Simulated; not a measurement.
# Ni2I: one candidate structure, part 2 of 3

Where does Ni2I go from the start given, cubic Laves (C15) type (Fd-3m, No. 227)?

DFT PBE, scalar-relativistic, plane waves, PAW. Earlier steps stand in the parts before.

**4. Relaxing cell and atoms**

The input, input.yaml:

```yaml
crystal:
  lattice:
    - [0.0, 3.6557144634, 3.6557144634]
    - [3.6557144634, 0.0, 3.6557144634]
    - [3.6557144634, 3.6557144634, 0.0]
  atoms:
    - { symbol: Ni, position: [0.125, 0.125, 0.125], spin: 0.55 }
    - { symbol: Ni, position: [0.625, 0.125, 0.125], spin: 0.55 }
    - { symbol: Ni, position: [0.125, 0.125, 0.625], spin: 0.55 }
    - { symbol: Ni, position: [0.125, 0.625, 0.125], spin: 0.55 }
    - { symbol: I, position: [0.5, 0.5, 0.5] }
    - { symbol: I, position: [0.75, 0.75, 0.75] }
basis:
  ecutwfc: 420
kpoints:
  mp_grid: { grid: [10, 10, 10] }
hamiltonian:
  xc: pbe
scf:
  occupations: { method: gaussian, width: 0.1 }
output:
  forces: true
  stress: true
  eigenvalues: true
  populations: true
magnetization:
  spin_polarized: true
relax:
  adjacent_minimum: "off"
  f_tol: 0.01
  max_steps: 80
  cell: { stress_tol: 0.05 }
```

Launch:

```sh
$ dft run input.yaml --threads 1 --pin off --max-ram 2560MiB --backend cpu --events-out ev --progress --plain --runs-dir out
```

The log of the run:

```text
Warning: RAYON_NUM_THREADS=1 ignored (pool sized by the plan → 1); use --threads N
[... 9 set-up lines as earlier in the session ...]
Crystal: 6 atoms, lattice volume = 97.712 Å³
Basis set: ecut = 420 eV, 1917 PW (Γ), exchange–correlation on 72×72×72 points (8 copies of the dense FFT grid, shifted against one another)
Bands: 65, of which v1, the nominal top of the filled ones, is band 53 counted from 1 (52 counted from 0)
[... 1 set-up line as earlier in the session ...]
Space group: Fd-3m (ITA 227), of the structure as read, at distance tolerance 4.6e-5 Å
Magnetic group: BNS 227.128 (UNI 1630), of the structure as read, at distance tolerance 4.6e-5 Å
k-points: 47 of 1000
[... 5 set-up lines as earlier in the session ...]
Initial density: superposition of atomic densities (chi_scale 0.1, normalization cell, long waves kept (reshape's long-wave potential 0.00 eV rms))
Starting moments: Σ|m| = 2.2 μB on 4 of 6 sites
[... 2 set-up lines as earlier in the session ...]
SCF iter   1: F=—  HF=-38379.645079 eV  |F-HF|=—  |Δ(HF+E_count)|=         —  Δρ=1.61e-1 (↑1.09e-1 ↓1.61e-1)  dr2=8.73e1  dr2_m=6.97e-1  M=0.641 μB ∫|m|=1.083 μB  β_m=0.30  ethr=3.10e-3  ⟨swp⟩=5.8  Hψ=20197  notcnv=0  defer=28
Mixer restart at iter 1: flushing history
preconditioner: auto → Kerker (q_TF=auto, 2.766 Å⁻¹)  [metal: Δε(μ)=0.018 eV  Ē_g=7.790 eV  σ=0.100 eV  W_gap=0.10  n_scr=26 (ndim 8)  ℏωp=27.6 eV  f_vac=0.000  D(μ)=5.97/eV (n_scr^D=58)]
spin=Collinear: Kerker preconditioning applied to the charge; magnetization (m = ρ↑ − ρ↓) channel mixes plain (no charge-response kernel on spin).
SCF iter   2: F=—  HF=-38382.772771 eV  |F-HF|=—  |Δ(HF+E_count)|=    3.13e0  Δρ=5.17e-2 (↑3.57e-2 ↓5.17e-2)  dr2=2.35e1  dr2_m=1.51e-1  M=0.983 μB ∫|m|=1.306 μB  β_m=0.36  ethr=3.10e-3  ⟨swp⟩=3.3  Hψ=13426  notcnv=0  defer=428
SCF iter   3: F=—  HF=-38382.058234 eV  |F-HF|=—  |Δ(HF+E_count)|=   7.15e-1  Δρ=4.28e-2 (↑2.88e-2 ↓4.28e-2)  dr2=1.43e1  dr2_m=8.16e-2  M=0.917 μB ∫|m|=1.186 μB  β_m=0.45  ethr=3.10e-3  ⟨swp⟩=3.1  Hψ=8207  notcnv=0  defer=373
SCF iter   4: F=—  HF=-38378.648349 eV  |F-HF|=—  |Δ(HF+E_count)|=    3.41e0  Δρ=2.76e-2 (↑2.11e-2 ↓2.76e-2)  dr2=1.09e0  dr2_m=1.65e-2  M=1.071 μB ∫|m|=1.232 μB  β_m=0.73  ethr=3.10e-3  ⟨swp⟩=4.2  Hψ=11421  notcnv=0  defer=350
SCF iter   5: F=—  HF=-38380.020525 eV  |F-HF|=—  |Δ(HF+E_count)|=    1.37e0  Δρ=6.78e-3 (↑6.29e-3 ↓6.78e-3)  dr2=1.63e-1  dr2_m=2.73e-2  M=1.340 μB ∫|m|=1.486 μB  β_m=0.78  ethr=1.03e-3  ⟨swp⟩=3.4  Hψ=10555  notcnv=0  defer=312
SCF iter   6: F=—  HF=-38380.054452 eV  |F-HF|=—  |Δ(HF+E_count)|=         —  Δρ=1.79e-2 (↑1.78e-2 ↓1.79e-2)  dr2=9.70e-3  dr2_m=2.82e-1  M=2.032 μB ∫|m|=2.220 μB  β_m=0.78  ethr=1.54e-4  ⟨swp⟩=2.1  Hψ=7690  notcnv=0  defer=305
Mixer restart at iter 6: flushing history
SCF iter   7: F=—  HF=-38380.042984 eV  |F-HF|=—  |Δ(HF+E_count)|=   1.15e-2  Δρ=8.32e-3 (↑8.32e-3 ↓7.11e-3)  dr2=3.33e-3  dr2_m=5.22e-2  M=2.139 μB ∫|m|=2.374 μB  β_m=0.89  ethr=9.15e-6  ⟨swp⟩=2.0  Hψ=9012  notcnv=0  defer=305
SCF iter   8: F=—  HF=-38380.047346 eV  |F-HF|=—  |Δ(HF+E_count)|=   4.36e-3  Δρ=5.67e-3 (↑1.37e-3 ↓5.67e-3)  dr2=2.84e-2  dr2_m=4.55e-3  M=2.244 μB ∫|m|=2.527 μB  β_m=0.60  ethr=3.14e-6  ⟨swp⟩=2.1  Hψ=11612  notcnv=0  defer=305
SCF iter   9: F=—  HF=-38380.041787 eV  |F-HF|=—  |Δ(HF+E_count)|=   5.56e-3  Δρ=1.13e-3 (↑4.12e-4 ↓1.13e-3)  dr2=1.64e-3  dr2_m=1.67e-4  M=2.237 μB ∫|m|=2.524 μB  β_m=0.80  ethr=3.14e-6  ⟨swp⟩=2.0  Hψ=11450  notcnv=0  defer=305
SCF iter  10: F=—  HF=-38380.041873 eV  |F-HF|=—  |Δ(HF+E_count)|=         —  Δρ=5.20e-4 (↑1.60e-4 ↓5.20e-4)  dr2=3.86e-4  dr2_m=3.32e-5  M=2.240 μB ∫|m|=2.539 μB  β_m=0.80  ethr=1.54e-6  ⟨swp⟩=1.5  Hψ=7051  notcnv=0  defer=305
Mixer restart at iter 10: flushing history
SCF iter  11: F=—  HF=-38380.041991 eV  |F-HF|=—  |Δ(HF+E_count)|=   1.18e-4  Δρ=7.05e-4 (↑5.56e-4 ↓7.05e-4)  dr2=7.85e-4  dr2_m=6.89e-6  M=2.233 μB ∫|m|=2.534 μB  β_m=0.35  ethr=3.64e-7  ⟨swp⟩=2.0  Hψ=11137  notcnv=0  defer=305
SCF iter  12: F=—  HF=-38380.041829 eV  |F-HF|=—  |Δ(HF+E_count)|=   1.62e-4  Δρ=2.70e-4 (↑2.33e-4 ↓2.70e-4)  dr2=1.13e-4  dr2_m=9.59e-7  M=2.235 μB ∫|m|=2.536 μB  β_m=0.78  ethr=3.64e-7  ⟨swp⟩=2.1  Hψ=8713  notcnv=0  defer=293
SCF iter  13: F=—  HF=-38380.041821 eV  |F-HF|=—  |Δ(HF+E_count)|=   7.36e-6  Δρ=9.33e-5 (↑4.32e-5 ↓9.33e-5)  dr2=1.12e-5  dr2_m=7.32e-7  M=2.234 μB ∫|m|=2.536 μB  β_m=0.89  ethr=1.07e-7  ⟨swp⟩=2.0  Hψ=7989  notcnv=0  defer=293
SCF iter  14: F=—  HF=-38380.041821 eV  |F-HF|=—  |Δ(HF+E_count)|=   2.50e-8  Δρ=1.91e-5 (↑7.01e-6 ↓1.91e-5)  dr2=9.95e-7  dr2_m=4.83e-8  M=2.234 μB ∫|m|=2.536 μB  β_m=0.95  ethr=1.06e-8  ⟨swp⟩=2.0  Hψ=7799  notcnv=0  defer=293
SCF iter  15: F=—  HF=-38380.041821 eV  |F-HF|=—  |Δ(HF+E_count)|=   6.13e-8  Δρ=4.48e-6 (↑3.34e-6 ↓4.48e-6)  dr2=1.41e-7  dr2_m=1.16e-9  M=2.234 μB ∫|m|=2.536 μB  β_m=0.97  ethr=9.38e-10  ⟨swp⟩=1.9  Hψ=6581  notcnv=0  defer=293
SCF iter  16: F=-38380.041821 eV  HF=-38380.041821 eV  |F-HF|=2.37e-8  |Δ(HF+E_count)|=   1.88e-8  Δρ=4.62e-6 (↑2.15e-6 ↓4.62e-6)  dr2=2.91e-8  dr2_m=7.85e-9  M=2.234 μB ∫|m|=2.536 μB  ethr=9.43e-11  ⟨swp⟩=10.8  Hψ=29482  notcnv=0
SCF 1 converged in 16 iterations: F = -38380.041821 eV  dr2 = 2.91e-8
relax step   1: F+E_penalty+E_count = -38380.04182116 eV  Δ(F+E_penalty+E_count) = +0.000e0 eV  max|allowed force component| = 1.118e-17 eV/Å  Δτ_max = 0.0000 Å  P = +0.274 GPa  Ω = 97.712 Å³  (16 SCF iters, dr2 threshold 1.00e-7 eV, accepted)
Crystal: 6 atoms, lattice volume = 98.002 Å³
Initial density: handed on by an earlier stage of this run
Starting moments: Σ|m| = 2.2 μB on 4 of 6 sites; this step starts from the density that it was given
Initial wavefunctions: those handed on with the density
iter 1 solved again at ethr=3.65e-7 eV; its pass at ethr=3.10e-3 eV (dr2=3.87e-4 eV) is discarded
SCF iter   1: F=—  HF=-38380.042050 eV  |F-HF|=—  |Δ(HF+E_count)|=         —  Δρ=3.31e-4 (↑2.60e-4 ↓3.31e-4)  dr2=3.81e-4  dr2_m=5.65e-5  M=2.245 μB ∫|m|=2.548 μB  β_m=0.65  ethr=3.65e-7  ⟨swp⟩=2.0  Hψ=24659  notcnv=0
preconditioner: auto → Kerker (q_TF=auto, 1.957 Å⁻¹)  [metal: Δε(μ)=0.001 eV  Ē_g=7.623 eV  σ=0.100 eV  W_gap=0.01  n_scr=14 (ndim 8)  ℏωp=27.6 eV  f_vac=0.000  D(μ)=5.19/eV (n_scr^D=58)]
spin=Collinear: Kerker preconditioning applied to the charge; magnetization (m = ρ↑ − ρ↓) channel mixes plain (no charge-response kernel on spin).
SCF iter   2: F=—  HF=-38380.042030 eV  |F-HF|=—  |Δ(HF+E_count)|=   1.92e-5  Δρ=1.94e-4 (↑1.94e-4 ↓1.21e-4)  dr2=1.02e-4  dr2_m=1.39e-5  M=2.246 μB ∫|m|=2.550 μB  β_m=0.65  ethr=3.59e-7  ⟨swp⟩=2.0  Hψ=7329  notcnv=0
SCF iter   3: F=—  HF=-38380.042016 eV  |F-HF|=—  |Δ(HF+E_count)|=   1.45e-5  Δρ=1.61e-4 (↑1.61e-4 ↓1.53e-4)  dr2=5.91e-5  dr2_m=5.16e-8  M=2.247 μB ∫|m|=2.550 μB  β_m=0.49  ethr=9.65e-8  ⟨swp⟩=2.0  Hψ=8636  notcnv=0
SCF iter   4: F=—  HF=-38380.041997 eV  |F-HF|=—  |Δ(HF+E_count)|=   1.92e-5  Δρ=3.08e-5 (↑2.83e-5 ↓3.08e-5)  dr2=1.60e-6  dr2_m=3.83e-7  M=2.247 μB ∫|m|=2.550 μB  β_m=0.75  ethr=5.58e-8  ⟨swp⟩=2.0  Hψ=8018  notcnv=0
SCF iter   5: F=—  HF=-38380.042008 eV  |F-HF|=—  |Δ(HF+E_count)|=   1.10e-5  Δρ=7.95e-6 (↑7.27e-6 ↓7.95e-6)  dr2=1.49e-7  dr2_m=1.86e-8  M=2.246 μB ∫|m|=2.549 μB  β_m=0.87  ethr=1.51e-9  ⟨swp⟩=2.0  Hψ=9922  notcnv=0
SCF iter   6: F=—  HF=-38380.042008 eV  |F-HF|=—  |Δ(HF+E_count)|=   3.26e-7  Δρ=2.35e-6 (↑9.53e-7 ↓2.35e-6)  dr2=8.60e-9  dr2_m=8.34e-10  M=2.246 μB ∫|m|=2.549 μB  β_m=0.94  ethr=1.41e-10  ⟨swp⟩=2.0  Hψ=8649  notcnv=0
SCF iter   7: F=—  HF=-38380.042008 eV  |F-HF|=—  |Δ(HF+E_count)|=   2.28e-8  Δρ=3.97e-6 (↑6.75e-7 ↓3.97e-6)  dr2=1.75e-8  dr2_m=3.13e-9  M=2.246 μB ∫|m|=2.549 μB  β_m=0.94  ethr=8.11e-12  ⟨swp⟩=2.0  Hψ=9394  notcnv=0
SCF iter   8: F=-38380.042008 eV  HF=-38380.042008 eV  |F-HF|=6.74e-9  |Δ(HF+E_count)|=   1.67e-8  Δρ=2.29e-6 (↑1.12e-6 ↓2.29e-6)  dr2=7.48e-9  dr2_m=3.46e-10  M=2.246 μB ∫|m|=2.549 μB  ethr=8.11e-12  ⟨swp⟩=3.1  Hψ=22325  notcnv=0
SCF 2 converged in 8 iterations: F = -38380.042008 eV  dr2 = 7.48e-9
relax step   2: F+E_penalty+E_count = -38380.04200798 eV  Δ(F+E_penalty+E_count) = -1.868e-4 eV  max|allowed force component| = 3.277e-17 eV/Å  Δτ_max = 0.0000 Å  P = +0.020 GPa  Ω = 98.002 Å³  energy of the carried Pulay correction = -7.837e-5 eV  (8 SCF iters, dr2 threshold 1.87e-7 eV, accepted)
Initial wavefunctions: pseudopotential atomic-orbital guess (no wavefunctions were taken with the density)
iter 1 solved again at ethr=4.04e-8 eV; its pass at ethr=3.10e-3 eV (dr2=4.28e-5 eV) is discarded
SCF iter   1: F=—  HF=-38380.042090 eV  |F-HF|=—  |Δ(HF+E_count)|=         —  Δρ=4.69e-6 (↑2.08e-6 ↓4.69e-6)  dr2=3.21e-8  dr2_m=2.55e-9  M=2.246 μB ∫|m|=2.549 μB  β_m=0.65  ethr=4.04e-8  ⟨swp⟩=3.8  Hψ=41654  notcnv=0
preconditioner: auto → Kerker (q_TF=auto, 1.957 Å⁻¹)  [metal: Δε(μ)=0.005 eV  Ē_g=7.621 eV  σ=0.100 eV  W_gap=0.03  n_scr=14 (ndim 8)  ℏωp=27.6 eV  f_vac=0.000  D(μ)=5.19/eV (n_scr^D=58)]
spin=Collinear: Kerker preconditioning applied to the charge; magnetization (m = ρ↑ − ρ↓) channel mixes plain (no charge-response kernel on spin).
SCF iter   2: F=—  HF=-38380.042090 eV  |F-HF|=—  |Δ(HF+E_count)|=   1.10e-7  Δρ=1.56e-6 (↑1.13e-6 ↓1.56e-6)  dr2=5.22e-9  dr2_m=5.70e-11  M=2.246 μB ∫|m|=2.549 μB  β_m=0.61  ethr=3.02e-11  ⟨swp⟩=2.2  Hψ=11367  notcnv=0
SCF iter   3: F=—  HF=-38380.042090 eV  |F-HF|=—  |Δ(HF+E_count)|=   1.62e-9  Δρ=1.84e-6 (↑6.27e-7 ↓1.84e-6)  dr2=3.29e-9  dr2_m=3.69e-10  M=2.246 μB ∫|m|=2.549 μB  β_m=0.53  ethr=4.92e-12  ⟨swp⟩=2.0  Hψ=7899  notcnv=0
SCF iter   4: F=—  HF=-38380.042090 eV  |F-HF|=—  |Δ(HF+E_count)|=   1.90e-9  Δρ=1.23e-6 (↑2.10e-7 ↓1.23e-6)  dr2=9.82e-10  dr2_m=3.76e-10  M=2.246 μB ∫|m|=2.549 μB  β_m=0.76  ethr=3.11e-12  ⟨swp⟩=2.0  Hψ=7843  notcnv=0
SCF iter   5: F=—  HF=-38380.042090 eV  |F-HF|=—  |Δ(HF+E_count)|=   5.21e-9  Δρ=1.18e-6 (↑1.55e-7 ↓1.18e-6)  dr2=1.28e-9  dr2_m=2.98e-10  M=2.246 μB ∫|m|=2.549 μB  β_m=0.88  ethr=1.00e-12  ⟨swp⟩=2.0  Hψ=7978  notcnv=0
SCF iter   6: F=—  HF=-38380.042090 eV  |F-HF|=—  |Δ(HF+E_count)|=   2.55e-9  Δρ=7.65e-7 (↑2.68e-7 ↓7.65e-7)  dr2=7.04e-10  dr2_m=6.74e-11  M=2.246 μB ∫|m|=2.549 μB  β_m=0.83  ethr=1.00e-12  ⟨swp⟩=2.9  Hψ=11831  notcnv=0
SCF iter   7: F=—  HF=-38380.042090 eV  |F-HF|=—  |Δ(HF+E_count)|=  5.31e-10  Δρ=2.42e-7 (↑7.86e-8 ↓2.42e-7)  dr2=8.57e-11  dr2_m=9.27e-12  M=2.246 μB ∫|m|=2.549 μB  β_m=0.91  ethr=1.00e-12  ⟨swp⟩=2.0  Hψ=7961  notcnv=0
SCF iter   8: F=—  HF=-38380.042090 eV  |F-HF|=—  |Δ(HF+E_count)|=  5.09e-11  Δρ=9.65e-8 (↑4.71e-8 ↓9.65e-8)  dr2=1.64e-11  dr2_m=6.50e-13  M=2.246 μB ∫|m|=2.549 μB  β_m=0.93  ethr=1.00e-12  ⟨swp⟩=1.0  Hψ=6111  notcnv=0
SCF iter   9: F=-38380.042090 eV  HF=-38380.042090 eV  |F-HF|=2.91e-11  |Δ(HF+E_count)|=  7.28e-12  Δρ=1.48e-7 (↑5.00e-8 ↓1.48e-7)  dr2=2.86e-11  dr2_m=2.33e-12  M=2.246 μB ∫|m|=2.549 μB  ethr=1.00e-12  ⟨swp⟩=4.3  Hψ=21457  notcnv=0
SCF 3 converged in 9 iterations: F = -38380.042090 eV  dr2 = 2.86e-11
relax step   3: F+E_penalty+E_count = -38380.04209002 eV  Δ(F+E_penalty+E_count) = -8.205e-5 eV  max|allowed force component| = 3.296e-17 eV/Å  Δτ_max = 0.0000 Å  P = +0.019 GPa  Ω = 98.002 Å³  stress off target by 1.93e-2 GPa  SCF on the basis re-selected at this cell (its energy is not comparable with the rows above)  (9 SCF iters)
basis re-selected at this cell: Δ(F+E_penalty+E_count) = -8.205e-5 eV, ΔP = -0.001 GPa vs the last step (what re-selecting the basis moved, of the pressure what is left beyond the Pulay correction that the steps carried, after the strain that the cell walked since its last selection, with what the two solves' SCF thresholds leave and, on support functions, any second-order correction that the steps lacked; it is no measure of the basis error at this ecutwfc). This SCF's stress stands 1.93e-2 GPa from its target on what of the cell is left free (relax.cell.stress_tol is 5.00e-2 GPa) and its largest allowed force component is 3.30e-17 eV/Å (relax.f_tol is 1.00e-2 eV/Å): within both
SCF converged after 9 iterations
Magnetization: 2.2457 μB (54.1229 up, 51.8771 down)
Absolute magnetization: 2.5516 μB (∫|ρ↑−ρ↓|, with the PAW one-centre terms)
Spin contamination: 0.0375 ħ² per cell (⟨S²⟩ above its minimum at these occupations)
Per-site moments (μB) at R_I (Å): [(0.5559768149375801, 1.067357762219001), (0.5559768149375798, 1.067357762219001), (0.5559768149375797, 1.067357762219001), (0.5559768149375811, 1.067357762219001), (0.0741787903987057, 1.2515879173204678), (0.07417879039870527, 1.2515879173204674)]
Free energy (F): -38380.042090 eV
Harris-Foulkes:  -38380.042090 eV  (|F-HF|=2.91e-11)
Internal energy: -38380.016141 eV  (E = F + TS)
E sigma→0 (E₀):  -38380.029116 eV
Entropy (-TS):   -0.025949 eV (-4.325 meV/atom)
Fermi energy:    15.352955 eV
--- Per-component energies (eV) ---
  E_band       = -1817.662322
  E_kinetic    = 1513.136968
  E_local      = -18671.359263  (includes V_loc(G=0)·N_el)
  E_nonlocal   = 2387.606191
  E_hartree    = 8307.753702
  E_xc         = -592.227928
  E_vxc        = -690.348434  (∫ρ·V_xc dr)
  E_paw        = -16171.979247  (= ΣΔE_a)
  E_vpaw       = -2972.206045  (= ΣTr[D̂ρ^β])
  E_aug_tail   = 0.001723  (compensation charges beyond the density's cutoff)
  E_ewald      = -15152.948286
  E_smearing   = -0.025949  (= −TS)
  E_closure    = -0.000000  (closes the sum)
  Σ components = -38380.042090   (vs F -38380.042090, Δ=0.00e0)
--- Forces (eV/Å), atoms counted from 1 ---
  atom   1  Ni     0.00000000    -0.00000000     0.00000000
  atom   2  Ni     0.00000000     0.00000000     0.00000000
  atom   3  Ni     0.00000000    -0.00000000     0.00000000
  atom   4  Ni     0.00000000    -0.00000000    -0.00000000
  atom   5  I      0.00000000    -0.00000000    -0.00000000
  atom   6  I      0.00000000     0.00000000     0.00000000
  max |Σ_I F_I| component: 2.78e-17 eV/Å
--- Stress (GPa, compression-positive) ---
        0.019282      -0.000000      -0.000000
       -0.000000       0.019282       0.000000
       -0.000000       0.000000       0.019282
  P = ⅓ Tr σ = 0.0193 GPa (0.193 kbar)
--- Band table (eV; the first three rows and the last of 94) ---
  k-point 0 ↑: bands = ["-87.6270", "-87.6139", "-87.6139", "-87.6139", "-48.1807", "-48.0889", "-48.0889", "-48.0889", "-48.0075", "-48.0075", "-47.9909", "-47.9909", "-47.9909", "-47.9665", "-47.9665", "-47.9665", "-31.5829", "-31.5829", "-31.5829", "-31.5753", "-31.5753", "-31.5648", "-31.5648", "-31.5640", "-31.5640", "-31.5640", "-0.7750", "2.5513", "9.1379", "9.1379", "9.1379", "10.5580", "11.1580", "11.1580", "11.1580", "12.2302", "12.2302", "12.2302", "12.9175", "12.9175", "13.8693", "14.3854", "14.3854", "14.3854", "14.4037", "14.4037", "14.4037", "14.4619", "14.4619", "14.7243", "14.7243", "14.7243", "15.0118", "15.0118", "15.0118", "16.2823", "17.0450", "17.0450", "19.7520", "19.7520", "19.7520", "21.9823", "21.9823", "21.9823", "27.1672"]
  k-point 1 ↑: bands = ["-87.6268", "-87.6141", "-87.6139", "-87.6139", "-48.1788", "-48.0898", "-48.0884", "-48.0884", "-48.0071", "-48.0071", "-47.9919", "-47.9909", "-47.9909", "-47.9674", "-47.9674", "-47.9665", "-31.5831", "-31.5831", "-31.5827", "-31.5750", "-31.5750", "-31.5653", "-31.5653", "-31.5642", "-31.5636", "-31.5636", "-0.7249", "2.4578", "9.1070", "9.1070", "9.1161", "10.3263", "11.1742", "11.1742", "11.3550", "12.2867", "12.2867", "12.3647", "12.9370", "12.9370", "14.0594", "14.3475", "14.3475", "14.3819", "14.4130", "14.4133", "14.4133", "14.4800", "14.4800", "14.6117", "14.6117", "14.7629", "14.9587", "14.9587", "15.0118", "16.0169", "17.1931", "17.1931", "19.9745", "19.9745", "20.2302", "21.3974", "21.8568", "21.8568", "26.2624"]
  k-point 2 ↑: bands = ["-87.6261", "-87.6148", "-87.6139", "-87.6139", "-48.1736", "-48.0925", "-48.0873", "-48.0873", "-48.0059", "-48.0059", "-47.9945", "-47.9908", "-47.9908", "-47.9698", "-47.9698", "-47.9665", "-31.5835", "-31.5835", "-31.5822", "-31.5745", "-31.5745", "-31.5660", "-31.5660", "-31.5648", "-31.5631", "-31.5631", "-0.5815", "2.2078", "8.7954", "9.0348", "9.0348", "10.4687", "11.1978", "11.1978", "11.6033", "12.4285", "12.4285", "12.5691", "13.0062", "13.0062", "14.1400", "14.1400", "14.1599", "14.3728", "14.4171", "14.4171", "14.4200", "14.4517", "14.4517", "14.5688", "14.5688", "14.8822", "14.8822", "14.9716", "15.0117", "15.7897", "17.4841", "17.4841", "20.1854", "20.6313", "20.6313", "21.3715", "21.3985", "21.3985", "25.5648"]
  k-point 46 ↓: bands = ["-86.9380", "-86.9380", "-86.9313", "-86.9313", "-47.4412", "-47.4412", "-47.3901", "-47.3901", "-47.3513", "-47.3513", "-47.3419", "-47.3419", "-47.3302", "-47.3302", "-47.3225", "-47.3225", "-31.5702", "-31.5702", "-31.5593", "-31.5593", "-31.5558", "-31.5558", "-31.5547", "-31.5547", "-31.5461", "-31.5461", "0.7289", "0.7289", "7.7928", "7.7928", "10.3860", "10.3860", "11.9115", "11.9115", "12.9323", "12.9323", "13.5532", "13.5532", "13.8629", "13.8629", "14.2255", "14.2255", "14.2803", "14.2803", "14.4388", "14.4388", "14.6432", "14.6432", "15.1021", "15.1021", "15.1735", "15.1735", "15.3624", "15.3624", "16.1224", "16.1224", "19.1340", "19.1340", "20.3893", "20.3893", "21.4978", "21.4978", "22.8044", "22.8044", "24.7417"]
--- Relaxed structure (2 steps of the walk, 2 accepted, 1 SCFs on fresh bases) ---
  F+E_penalty+E_count = -38380.04209002 eV   max|allowed force component| = 3.296e-17 eV/Å   (the final SCF, on the basis selected at the relaxed cell)
  cell:  # Å, volume = 98.0016 Å³
    - [2.5874936104547915e-35, 3.659325632083172, 3.659325632083172]
    - [3.659325632083172, -7.165366921259425e-36, 3.659325632083172]
    - [3.659325632083172, 3.659325632083172, 5.9711391010495186e-36]
  atoms:
    - { symbol: Ni, position: [0.125, 0.125, 0.125] }
    - { symbol: Ni, position: [0.625, 0.125, 0.125] }
    - { symbol: Ni, position: [0.125, 0.125, 0.625] }
    - { symbol: Ni, position: [0.125, 0.625, 0.125] }
    - { symbol: I, position: [0.5, 0.5, 0.5] }
    - { symbol: I, position: [0.7500000000000001, 0.7500000000000001, 0.7500000000000001] }
--- Löwdin populations: 6 sites ---
  site symbol       q [e]    m [muB]
     0     Ni     17.8010     0.5363
     1     Ni     17.8010     0.5363
     2     Ni     17.8010     0.5363
     3     Ni     17.8010     0.5363
     4      I     16.8318     0.1038
     5      I     16.8318     0.1038
  spilling = 0.010683 (of n_electrons = 106.000000)
```

Run time: 3.1 min. Hardware: 1 thread of Arm Neoverse V1, shared host; peak memory 0.72 GiB.

The steps of the relaxation:

```csv
step,energy from step 1 (eV/cell),largest force component (eV/Å),pressure (GPa),volume (Å³)
1,0.0000,0.0000,0.27,97.71
2,-0.0002,0.0000,0.02,98.00
3,-0.0003,0.0000,0.02,98.00
```

Step 1 is the start. Step 3 repeats the geometry before it on a plane-wave basis chosen anew for that cell, so its energy need not be comparable with the rows above.

Lengths and angles in the start's conventional setting:

|  | before | after | change |
| --- | --- | --- | --- |
| a (Å) | 7.311 | 7.319 | +0.1 % |
| b (Å) | 7.311 | 7.319 | +0.1 % |
| c (Å) | 7.311 | 7.319 | +0.1 % |
| volume (Å³/atom) | 16.29 | 16.33 | +0.3 % |
| shortest distance (Å) | 2.585 | 2.588 | +0.1 % |
| space group (0.01 Å) | Fd-3m | Fd-3m | same |

The run keeps the 48 symmetry operations of the start, so it could not have lowered the symmetry.

Per atom:

```csv
atom,moment in the atom's sphere (μB),Löwdin electrons
Ni1,0.56,17.80
Ni2,0.56,17.80
Ni3,0.56,17.80
Ni4,0.56,17.80
I5,0.07,16.83
I6,0.07,16.83
```

The Löwdin counts miss 1.13 of the 106 electrons, which the atomic orbitals do not span, so they are no charges.

(Continued in part 3 of 3.)
